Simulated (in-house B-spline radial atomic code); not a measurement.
**Fl⁸⁺: highest level by several methods**

Aim: compare total energy, highest level and cost of several methods for Fl⁸⁺.

The numbers are computed with in-house B-spline radial atomic code version 1 (scalar-relativistic (X2C), several functionals, spin-polarised; spherical all-electron atom at the radial basis limit), except any that are marked as measured or tabulated.

### 1 What is computed

* element: flerovium (Z = 114)
* charge: +8
* electrons: 106
* configuration: [Rn] 5f14 6d5 7s1
* nucleus: Fermi, rms radius 6.104 fm

Outer shells as boxes (Hund's rule):

[Rn] 5f14 6d5 7s1
```
[Rn] core
5f [↑↓][↑↓][↑↓][↑↓][↑↓][↑↓][↑↓]
6d [↑ ][↑ ][↑ ][↑ ][↑ ]
7s [↑ ]
```

Where spins are not typed, each open shell is filled with up spins first.

### 2 OLYP, a GGA

Settings, as recorded:

```ini
Z = 114
electrons = 106.0
configuration = [Rn] 5f14 6d5 7s1
hamiltonian = x2c
method = optx,lyp
spin_polarised = True
nucleus = fermi
rms_radius = 6.103572572549927
mass_number = 290
atomic_mass = 290.191875
speed_of_light = 137.035999084
```

The program writes no log. Results of the run, from its result record (rounded, main fields):

```text
{
  "status": "converged",
  "scf [iteration, energy, orbital gradient]": [
    [1, -49335.7700928, 3.5],
    [2, -49355.1455932, 0.669],
    [3, -49362.4387072, 0.164],
    [4, -49362.7334189, 0.0676],
    [5, -49362.7644732, 0.0203],
    [6, -49362.7680363, 0.00196],
    [7, -49362.7680708, 0.00101],
    [8, -49362.768091, 2.54e-05],
    [9, -49362.768091, 3.64e-06],
    [10, -49362.768091, 2.34e-07]
  ],
  "energy [hartree]": {"total": -49362.768091, "kinetic": 71943.9471477, "nuclear": -137711.185745, "coulomb": 17162.6830313, "xc": -758.212524871},
  "orbitals [hartree, bohr; first row names the columns]": [
    ["name", "occ", "eps", "<r>", "<r^2>", "<1/r>", "r_max"],
    ["1s up", 1.0, -7370.1001, 0.0084052, 0.00010872, 247.78, 0.0038521],
    ["1s down", 1.0, -7370.0971, 0.0084052, 0.00010872, 247.78, 0.0038521],
    ["2s up", 1.0, -1516.373, 0.038496, 0.0018372, 62.5, 0.032786],
    ["2s down", 1.0, -1516.3593, 0.038496, 0.0018371, 62.5, 0.032786],
    ["2p up", 3.0, -1146.7099, 0.039295, 0.0019237, 33.825, 0.029751],
    ["2p down", 3.0, -1146.6973, 0.039295, 0.0019236, 33.825, 0.029751],
    ["3s up", 1.0, -411.51643, 0.10325, 0.012394, 20.682, 0.096339],
    ["3s down", 1.0, -411.50932, 0.10325, 0.012394, 20.682, 0.09634],
    ["3p up", 3.0, -312.92443, 0.11247, 0.014832, 13.285, 0.10423],
    ["3p down", 3.0, -312.91741, 0.11247, 0.014832, 13.285, 0.10423],
    ["3d up", 5.0, -247.12986, 0.10573, 0.013064, 11.333, 0.087316],
    ["3d down", 5.0, -247.11909, 0.10573, 0.013065, 11.333, 0.087319],
    ["4s up", 1.0, -121.67353, 0.2218, 0.055813, 8.4519, 0.21406],
    ["4s down", 1.0, -121.66176, 0.2218, 0.055813, 8.4516, 0.21407],
    ["4p up", 3.0, -89.612266, 0.24836, 0.07028, 5.987, 0.23885],
    ["4p down", 3.0, -89.601235, 0.24835, 0.070275, 5.987, 0.23885],
    ["4d up", 5.0, -65.025694, 0.25933, 0.077366, 5.1573, 0.24404],
    ["4d down", 5.0, -65.012748, 0.25932, 0.077357, 5.1575, 0.24404],
    ["5s up", 1.0, -35.233819, 0.43733, 0.21424, 3.7989, 0.42546],
    ["5s down", 1.0, -35.208781, 0.43737, 0.21428, 3.7986, 0.42546],
    ["5p up", 3.0, -24.420838, 0.50366, 0.28495, 2.8391, 0.48536],
    ["5p down", 3.0, -24.399005, 0.50372, 0.28498, 2.8383, 0.48543],
    ["4f up", 7.0, -43.846018, 0.24594, 0.069647, 4.7544, 0.20494],
    ["4f down", 7.0, -43.833674, 0.24592, 0.069634, 4.7546, 0.20494],
    ["5d up", 5.0, -15.497771, 0.57176, 0.37018, 2.3664, 0.53769],
    ["5d down", 5.0, -15.476381, 0.57139, 0.36954, 2.367, 0.53782],
    ["6s up", 1.0, -10.032674, 0.87926, 0.85951, 1.6724, 0.83589],
    ["6s down", 1.0, -9.9523849, 0.87267, 0.84648, 1.6894, 0.83305],
    ["6p up", 3.0, -6.9614718, 1.0656, 1.2627, 1.2553, 0.99943],
    ["6p down", 3.0, -6.8109768, 1.0551, 1.24, 1.2737, 0.99128],
    ["5f up", 7.0, -7.7456451, 0.66929, 0.51786, 1.9349, 0.58817],
    ["5f down", 7.0, -7.7102334, 0.66555, 0.51115, 1.943, 0.58793],
    ["6d up", 5.0, -4.4337207, 1.3379, 1.996, 0.96458, 1.2315],
    ["7s up", 1.0, -3.9279148, 1.7355, 3.3292, 0.78733, 1.6709]
  ],
  "sum_r [bohr^k]": {"-1": 1320.877, "1": 45.73381, "2": 38.10474},
  "radius_at_0.001 [bohr]": 2.93,
  "radius_enclosing [bohr]": {"0.5": 0.2807, "0.9": 0.9911, "0.99": 1.843},
  "slater [hartree]": {"F0(6d up,6d up)": 0.67154, "F2(6d up,6d up)": 0.3697, "F4(6d up,6d up)": 0.25479, "F0(6d up,7s up)": 0.57127, "G2(6d up,7s up)": 0.18221, "F0(7s up,7s up)": 0.51696}
}
```

It took 0.18 s on 1 thread, shared host.

radius_at_0.001 is where the density falls to 0.001 electrons per bohr³.

Radial density 4πr²n(r) and radial functions P(r) = rR(r):

```csv
r (bohr),4πr²n,6d up,7s up
0.00130,153.9,0.0001,0.1336
0.00203,190.2,0.0003,0.1427
0.00316,212.7,0.0009,0.1388
0.00493,206.9,0.0027,0.1116
0.00769,173.0,0.0079,0.0504
0.0120,151.4,0.0222,-0.0447
0.0187,194.6,0.0578,-0.1379
0.0292,242.6,0.1328,-0.1400
0.0456,195.3,0.2420,0.0281
0.0711,218.6,0.2796,0.2087
0.111,209.5,0.0394,0.0149
0.173,173.5,-0.3503,-0.2826
0.270,140.9,-0.1319,0.1539
0.421,78.08,0.5242,0.2644
0.657,57.21,0.0797,-0.5201
1.03,23.36,-0.9246,0.0344
1.60,6.494,-0.8360,0.9477
2.50,0.4658,-0.2086,0.4773
3.89,0.002682,-0.0113,0.0451
6.07,5.857e-08,0.0000,0.0002
```

On the record's full grid the radial density has clear maxima near r = 0.0040, 0.029, 0.089, 0.22 bohr.

### 3 ωB97X, a range-separated hybrid

The settings differ from step 2 so:

```diff
@@ -4,3 +4,3 @@
 hamiltonian = x2c
-method = optx,lyp
+method = wb97x
 spin_polarised = True
```

Main fields:

```text
{
  "status": "converged",
  "iterations": 10,
  "energy [hartree]": {"total": -49350.2306877, "kinetic": 71926.6398952, "nuclear": -137683.087013, "coulomb": 17151.6223244, "exact_exchange": -129.400346847, "xc": -616.005547547},
  "orbitals [hartree, bohr; first row names the columns]": [
    ["name", "occ", "eps", "<r>"],
    ["1s up", 1.0, -7379.5497, 0.0084022],
    ["1s down", 1.0, -7379.5459, 0.0084022],
    ["2s up", 1.0, -1519.1246, 0.038489],
    ["2s down", 1.0, -1519.1092, 0.038489],
    ["2p up", 3.0, -1148.6481, 0.039295],
    ["2p down", 3.0, -1148.6336, 0.039294],
    ["3s up", 1.0, -412.88862, 0.10324],
    ["3s down", 1.0, -412.88121, 0.10324],
    ["3p up", 3.0, -313.99392, 0.11248],
    ["3p down", 3.0, -313.98707, 0.11248],
    ["3d up", 5.0, -247.91776, 0.10577],
    ["3d down", 5.0, -247.90582, 0.10578],
    ["4s up", 1.0, -122.46422, 0.22184],
    ["4s down", 1.0, -122.44952, 0.22185],
    ["4p up", 3.0, -90.275126, 0.24831],
    ["4p down", 3.0, -90.262514, 0.24831],
    ["4d up", 5.0, -65.525262, 0.25934],
    ["4d down", 5.0, -65.509303, 0.25933],
    ["5s up", 1.0, -35.657101, 0.438],
    ["5s down", 1.0, -35.62516, 0.43811],
    ["5p up", 3.0, -24.811267, 0.50412],
    ["5p down", 3.0, -24.785186, 0.50427],
    ["4f up", 7.0, -44.20128, 0.24602],
    ["4f down", 7.0, -44.188732, 0.246],
    ["5d up", 5.0, -15.806812, 0.57228],
    ["5d down", 5.0, -15.781518, 0.57212],
    ["6s up", 1.0, -10.281873, 0.88211],
    ["6s down", 1.0, -10.177519, 0.87556],
    ["6p up", 3.0, -7.1846777, 1.0694],
    ["6p down", 3.0, -6.9866834, 1.0579],
    ["5f up", 7.0, -7.9445649, 0.67049],
    ["5f down", 7.0, -7.908213, 0.66626],
    ["6d up", 5.0, -4.5896831, 1.3377],
    ["7s up", 1.0, -4.0523408, 1.7331]
  ],
  "sum_r [bohr^k]": {"-1": 1320.626, "1": 45.78124, "2": 38.18021}
}
```

It took 1.2 s on 1 thread, shared host.

### 4 BLYP, a GGA

The settings differ from step 3 so:

```diff
@@ -4,3 +4,3 @@
 hamiltonian = x2c
-method = wb97x
+method = b88,lyp
 spin_polarised = True
```

Main fields:

```text
{
  "status": "converged",
  "iterations": 10,
  "energy [hartree]": {"total": -49350.7820621, "kinetic": 71935.3458859, "nuclear": -137689.676476, "coulomb": 17149.4731797, "xc": -745.924651407},
  "orbitals [hartree, bohr; first row names the columns]": [
    ["name", "occ", "eps", "<r>"],
    ["1s up", 1.0, -7372.1102, 0.0084033],
    ["1s down", 1.0, -7372.1072, 0.0084033],
    ["2s up", 1.0, -1516.1282, 0.038493],
    ["2s down", 1.0, -1516.1153, 0.038493],
    ["2p up", 3.0, -1146.3477, 0.039292],
    ["2p down", 3.0, -1146.3358, 0.039292],
    ["3s up", 1.0, -411.29415, 0.10324],
    ["3s down", 1.0, -411.28809, 0.10324],
    ["3p up", 3.0, -312.68912, 0.11248],
    ["3p down", 3.0, -312.68318, 0.11248],
    ["3d up", 5.0, -246.83781, 0.10576],
    ["3d down", 5.0, -246.82816, 0.10576],
    ["4s up", 1.0, -121.54529, 0.22185],
    ["4s down", 1.0, -121.53391, 0.22185],
    ["4p up", 3.0, -89.493038, 0.24841],
    ["4p down", 3.0, -89.482883, 0.24841],
    ["4d up", 5.0, -64.891098, 0.25946],
    ["4d down", 5.0, -64.879209, 0.25945],
    ["5s up", 1.0, -35.159551, 0.43757],
    ["5s down", 1.0, -35.13495, 0.43759],
    ["5p up", 3.0, -24.359606, 0.50392],
    ["5p down", 3.0, -24.33703, 0.50394],
    ["4f up", 7.0, -43.705653, 0.24614],
    ["4f down", 7.0, -43.694244, 0.24613],
    ["5d up", 5.0, -15.437452, 0.57222],
    ["5d down", 5.0, -15.414327, 0.57181],
    ["6s up", 1.0, -9.9871822, 0.87985],
    ["6s down", 1.0, -9.9094227, 0.87481],
    ["6p up", 3.0, -6.9211997, 1.0667],
    ["6p down", 3.0, -6.7909588, 1.0597],
    ["5f up", 7.0, -7.6908934, 0.67029],
    ["5f down", 7.0, -7.6544838, 0.66708],
    ["6d up", 5.0, -4.4007408, 1.3444],
    ["7s up", 1.0, -3.9164606, 1.7463]
  ],
  "sum_r [bohr^k]": {"-1": 1320.694, "1": 45.82596, "2": 38.33162}
}
```

Wall time 0.17 s (1 thread, shared host).

### 5 r2SCAN0, a global hybrid

The settings differ from step 4 so:

```diff
@@ -4,3 +4,3 @@
 hamiltonian = x2c
-method = b88,lyp
+method = r2scan0
 spin_polarised = True
```

Main fields:

```text
{
  "status": "converged",
  "iterations": 8,
  "energy [hartree]": {"total": -49343.2360357, "kinetic": 71883.9695875, "nuclear": -137638.372484, "coulomb": 17149.5180994, "exact_exchange": -181.399362445, "xc": -556.951876071},
  "orbitals [hartree, bohr; first row names the columns]": [
    ["name", "occ", "eps", "<r>"],
    ["1s up", 1.0, -7388.1607, 0.0084034],
    ["1s down", 1.0, -7388.1563, 0.0084034],
    ["2s up", 1.0, -1522.6928, 0.038486],
    ["2s down", 1.0, -1522.6714, 0.038486],
    ["2p up", 3.0, -1151.3726, 0.039297],
    ["2p down", 3.0, -1151.3527, 0.039296],
    ["3s up", 1.0, -414.73268, 0.1032],
    ["3s down", 1.0, -414.72563, 0.1032],
    ["3p up", 3.0, -315.39074, 0.11245],
    ["3p down", 3.0, -315.38435, 0.11244],
    ["3d up", 5.0, -248.88435, 0.10581],
    ["3d down", 5.0, -248.86965, 0.10581],
    ["4s up", 1.0, -123.40341, 0.22182],
    ["4s down", 1.0, -123.38471, 0.22184],
    ["4p up", 3.0, -91.008257, 0.24804],
    ["4p down", 3.0, -90.994843, 0.24804],
    ["4d up", 5.0, -65.980444, 0.25915],
    ["4d down", 5.0, -65.961775, 0.25915],
    ["5s up", 1.0, -35.937729, 0.43934],
    ["5s down", 1.0, -35.890894, 0.43948],
    ["5p up", 3.0, -25.081241, 0.50461],
    ["5p down", 3.0, -25.041515, 0.50489],
    ["4f up", 7.0, -44.423899, 0.24602],
    ["4f down", 7.0, -44.409106, 0.24599],
    ["5d up", 5.0, -15.948337, 0.57227],
    ["5d down", 5.0, -15.910154, 0.57232],
    ["6s up", 1.0, -10.294023, 0.88552],
    ["6s down", 1.0, -10.170965, 0.87682],
    ["6p up", 3.0, -7.172491, 1.072],
    ["6p down", 3.0, -6.935409, 1.0549],
    ["5f up", 7.0, -7.9282174, 0.67044],
    ["5f down", 7.0, -7.8807873, 0.66597],
    ["6d up", 5.0, -4.5317182, 1.3412],
    ["7s up", 1.0, -3.9895192, 1.7372]
  ],
  "sum_r [bohr^k]": {"-1": 1320.051, "1": 45.80774, "2": 38.26456}
}
```

Wall time 0.35 s (1 thread, shared host).

Meta-GGA runs start from a PBE run whose iterations are not counted.

### 6 Results

| method | rung | total energy (hartree) | −ε highest (eV) |
| --- | --- | --- | --- |
| OLYP | GGA | -49362.7681 | 106.88 (7s up) |
| BLYP | GGA | -49350.7821 | 106.57 (7s up) |
| r2SCAN0 | global hybrid | -49343.2360 | 108.56 (7s up) |
| ωB97X | range-separated hybrid | -49350.2307 | 110.27 (7s up) |

What this shows: For minus the highest level the methods span 3.70 eV, from BLYP (106.57 eV) to ωB97X (110.27 eV), which is 3.4 % of the mean. No tabulated value is at hand. Relativistic terms that a run leaves out are large in so heavy an atom.

What each method cost (CPU seconds, one thread, shared host; runs marked * also made radial tables):

| method | CPU time |
| --- | --- |
| BLYP | 0.17 s |
| OLYP* | 0.18 s |
| r2SCAN0 | 0.35 s |
| ωB97X | 1.2 s |
